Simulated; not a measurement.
**BeAl6: one candidate of a structure search**

Aim: relax a guessed structure of BeAl6 and see where it ends, then test the end with a random kick.

Method: DFT PBE, scalar-relativistic, plane waves, PAW.

## (1) The starting structure

It takes space group Pm-3m (No. 221, cubic). Conventional cell: a = 4.678 Å, b = 4.678 Å, c = 4.678 Å, α = 90.00°, β = 90.00°, γ = 90.00°. Be (site symmetry m-3m) has 6 Al at 2.34 Å as nearest neighbours. Around Al (site symmetry 4/mmm) lie 2 Be at 2.34 Å and 4 Al at 2.34 Å. Al (site symmetry 4/mmm) has 4 Al at 2.34 Å as nearest neighbours.

As a file:

```xyz
7
Lattice="4.6776 0.0000 0.0000 0.0000 4.6776 0.0000 0.0000 0.0000 4.6776" Properties=species:S:1:pos:R:3 pbc="T T T"
Be    0.0000    0.0000    0.0000
Al    2.3388    0.0000    0.0000
Al    0.0000    2.3388    0.0000
Al    0.0000    0.0000    2.3388
Al    0.0000    2.3388    2.3388
Al    2.3388    0.0000    2.3388
Al    2.3388    2.3388    0.0000
```

A structure generator made this guess: random cell by space group and Wyckoff sites (Pm-3m, No. 221). The dimensions are guesses.

## (2) The guess as it stands, on a coarse mesh

The input, input.yaml:

```yaml
crystal:
  lattice:
    - [4.67755042, 0.0, 0.0]
    - [0.0, 4.67755042, 0.0]
    - [0.0, 0.0, 4.67755042]
  atoms:
    - { symbol: Be, position: [0.0, 0.0, 0.0] }
    - { symbol: Al, position: [0.5, 0.0, 0.0] }
    - { symbol: Al, position: [0.0, 0.5, 0.0] }
    - { symbol: Al, position: [0.0, 0.0, 0.5] }
    - { symbol: Al, position: [0.0, 0.5, 0.5] }
    - { symbol: Al, position: [0.5, 0.0, 0.5] }
    - { symbol: Al, position: [0.5, 0.5, 0.0] }
basis:
  ecutwfc: 420
kpoints:
  mp_grid: { grid: [4, 4, 4] }
hamiltonian:
  xc: pbe
scf:
  occupations: { method: gaussian, width: 0.1 }
  lower_state_search: "off"
output:
  forces: true
  stress: true
  eigenvalues: true
```

The run is started by

```sh
> dft run input.yaml --threads 1 --pin off --max-ram 2048MiB --backend cpu --events-out ev --progress --plain --runs-dir out
```

The session goes on with these runs: coarse relaxation; relaxation on the converged mesh; reference for the kick test; kicked and relaxed without symmetry; the kicked end on a coarse mesh; relaxation on the converged mesh (after the kick).

Before running it: what results should come out? Wanted: conventional cell; volume; energy over the elements; gap on the mesh.

As calculated:

| quantity | value |
| --- | --- |
| symmetry at the first end (tolerance 0.05 Å) | space group Pm-3m (No. 221) |
| conventional cell | a = 5.224 Å, b = 5.224 Å, c = 5.224 Å, α = 90.00°, β = 90.00°, γ = 90.00° |
| volume | 20.37 Å³/atom |
| energy over the elements | +0.60 eV/atom |
| gap on the mesh | none (metal) |

In words: The space group Pm-3m (No. 221) is kept, and the volume per atom grows by 39.3 %. The formation energy is positive, so the separate elements lie lower. The kicked cell fell well below the first end on the coarse mesh, so that end is a saddle point or a shallow minimum.

Timing: 7 of the runs behind this (inputs of 7 atoms; 1 unconverged or failed) lasted 1.2 s to 5.2 min of wall time each (median 9 s), on one thread of Intel Xeon Platinum 8488C (Sapphire Rapids). Among them: PBE single point (3 runs), 1.2 to 6.3 s each; PBE cell relaxation (3 runs), 9 s to 3.1 min each. The times give a sense of scale, and aren't a controlled comparison. The hosts were shared, so the times are rough. The program was a development build.
